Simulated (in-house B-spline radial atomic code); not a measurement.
**P¹⁰⁺: parity violation, electron EDM and field shifts**

Aim: for P¹⁰⁺, one electron outside the core [He] 2s2, the dipole amplitudes that the weak charge of the nucleus induces, the enhancement of an electron EDM and the field-shift constants, at three levels.

The numbers are computed with an in-house B-spline radial atomic code, version 1 (Dirac-Hartree-Fock, RPA and Brueckner orbitals, sums over states, B-spline basis), except any that are marked as measured or tabulated.

### 1 The system

* element: phosphorus (Z = 15)
* charge: +10
* closed core: [He] 2s2
* nucleus: mass number 31, rms radius 3.189 fm

### 2 The run

Settings:

```ini
basis_form = 2
Z = 15
core_configuration = [He] 2s2
rms_radius = 3.1889
mass_number = 31
speed_of_light = 137.035999084
box_radius = 6.364
lmax = 6
intervals = 61
virtual_cutoff = 450.0
```

Command:

```console
$ python run_mb.py task.json out
```

The program writes no log. Results of the run, from its result record (rounded, main fields):

```text
status: converged
levels_used [hartree]:
  3s1/2: [-7.672223, -7.696097]
  4s1/2: [-4.158474, -4.165429]
  5s1/2: [-2.605203, -2.608281]
  2p1/2: [-17.6204, -17.6615]
  3p1/2: [-7.252407, -7.265025]
  4p1/2: [-3.992916, -3.997177]
  2p3/2: [-17.57244, -17.61371]
  3p3/2: [-7.239915, -7.252468]
  4p3/2: [-3.987825, -3.992067]
  3d3/2: [-6.894163, -6.950953]
  4d3/2: [-3.855362, -3.875078]
  5d3/2: [-2.455283, -2.464674]
  3d5/2: [-6.891153, -6.945639]
  4d5/2: [-3.854089, -3.872979]
  5d5/2: [-2.454622, -2.463618]
lowest_core_excitation [hartree]: 0.685525
```

It took 4.5 s on 1 thread of Arm Neoverse N1, shared host; peak memory 0.17 GiB.

Valence levels (eV):

```
state       DHF  Brueckner    shift
3s1/2  -208.772   -209.421   -0.650
4s1/2  -113.158   -113.347   -0.189
5s1/2  -70.8912   -70.9749  -0.0837
2p1/2  -479.476   -480.594    -1.12
3p1/2  -197.348   -197.691   -0.343
4p1/2  -108.653   -108.769   -0.116
2p3/2  -478.171   -479.293    -1.12
3p3/2  -197.008   -197.350   -0.342
4p3/2  -108.514   -108.630   -0.115
```

### 3 Weak-charge mixing

In the record:

```text
pnc:
  - ["4s1/2", "3s1/2", 0.00021215, 0.00023591, 0.00023272]
  - ["3d3/2", "3s1/2", 0.00095795, 0.0010993, 0.0010476]
  - ["3p1/2", "2p1/2", 6.4754e-05, 0.00019081, 0.00016626]
  - ["2p3/2", "2p1/2", 0.00025171, 0.00097295, 0.00086613]
  - ["5s1/2", "3s1/2", 9.5108e-05, 9.6298e-05, 9.5815e-05]
```

Size of E1 per unit weak charge (10⁻¹¹ e bohr):

```csv
pair of states,DHF,RPA,Brueckner + RPA
4s1/2 – 3s1/2,0.0002122,0.0002359,0.0002327
3d3/2 – 3s1/2,0.0009579,0.001099,0.001048
3p1/2 – 2p1/2,6.475e-05,0.0001908,0.0001663
2p3/2 – 2p1/2,0.0002517,0.0009729,0.0008661
5s1/2 – 3s1/2,9.511e-05,9.630e-05,9.582e-05
```

### 4 T-violating constants

From the result record:

```text
edm:
  - ["3s1/2", 1.613, 4.528, 4.3593, -0.016107, -0.044734, -0.043068]
  - ["4s1/2", 3.2137, 8.1922, 7.9863, -0.032081, -0.080945, -0.07891]
  - ["2p1/2", -0.37524, -6.3695, -5.644, 0.0037454, 0.062895, 0.055729]
  - ["3p1/2", -1.7202, -4.8178, -4.6466, 0.017172, 0.047595, 0.045904]
```

Enhancement factor of the electron EDM:

```csv
state,DHF,RPA,Brueckner + RPA
3s1/2,1.613,4.528,4.359
4s1/2,3.214,8.192,7.986
2p1/2,-0.3752,-6.370,-5.644
3p1/2,-1.720,-4.818,-4.647
```

### 5 Field shifts

From the result record:

```text
field_shift [state, GHz/fm^2 (three levels)]:
  - ["3s1/2", 1.9251, 1.8415, 1.8237]
  - ["4s1/2", 0.77661, 0.73866, 0.73187]
  - ["2p1/2", 0.013514, -1.2006, -1.2032]
  - ["3p1/2", 0.0040698, -0.26978, -0.27086]
  - ["2p3/2", 1.0007e-06, -1.2031, -1.2058]
  - ["3p3/2", 3.1017e-07, -0.27099, -0.27209]
  - ["3d3/2", 2.4955e-08, -0.16528, -0.17111]
  - ["4d3/2", 1.6584e-08, -0.06036, -0.061197]
  - ["3d5/2", 2.4896e-08, -0.16478, -0.17033]
  - ["4d5/2", 1.6526e-08, -0.060186, -0.060983]
```

Field-shift constants (GHz/fm²):

```
state        DHF       RPA  Brueckner + RPA
3s1/2      1.925     1.841            1.824
4s1/2     0.7766    0.7387           0.7319
2p1/2    0.01351    -1.201           -1.203
3p1/2   0.004070   -0.2698          -0.2709
2p3/2  1.001e-06    -1.203           -1.206
3p3/2  3.102e-07   -0.2710          -0.2721
3d3/2  2.496e-08   -0.1653          -0.1711
4d3/2  1.658e-08  -0.06036         -0.06120
```

### 6 Outcome

| quantity | value |
| --- | --- |
| E1 (4s1/2 – 3s1/2) per unit weak charge | 0.0002327 × 10⁻¹¹ e bohr |
| EDM enhancement, 3s1/2 | 4.359 |
| atomic EDM per C_SP and nucleon, 3s1/2 | -0.04307 × 10⁻²⁰ e cm |
| field shift, 3s1/2 | 1.824 GHz/fm² |

**Reading.** The 4s1/2 – 3s1/2 amplitude changes by +11 % from DHF to RPA and by -1.4 % more on Brueckner orbitals. The EDM enhancement of 3s1/2 is 4.36, so in that state the EDM exceeds the electron's own. It is not the lowest valence state computed (2p1/2). These effects come from s and p1/2 electrons at the nucleus and grow steeply with Z. 2p3/2 has no density at the nucleus, so its DHF field shift is near zero; the RPA value, -1.20 GHz/fm², comes from the core's response and has the opposite sign to that of the s states. Breit, QED, the neutron skin and higher orders are left out.
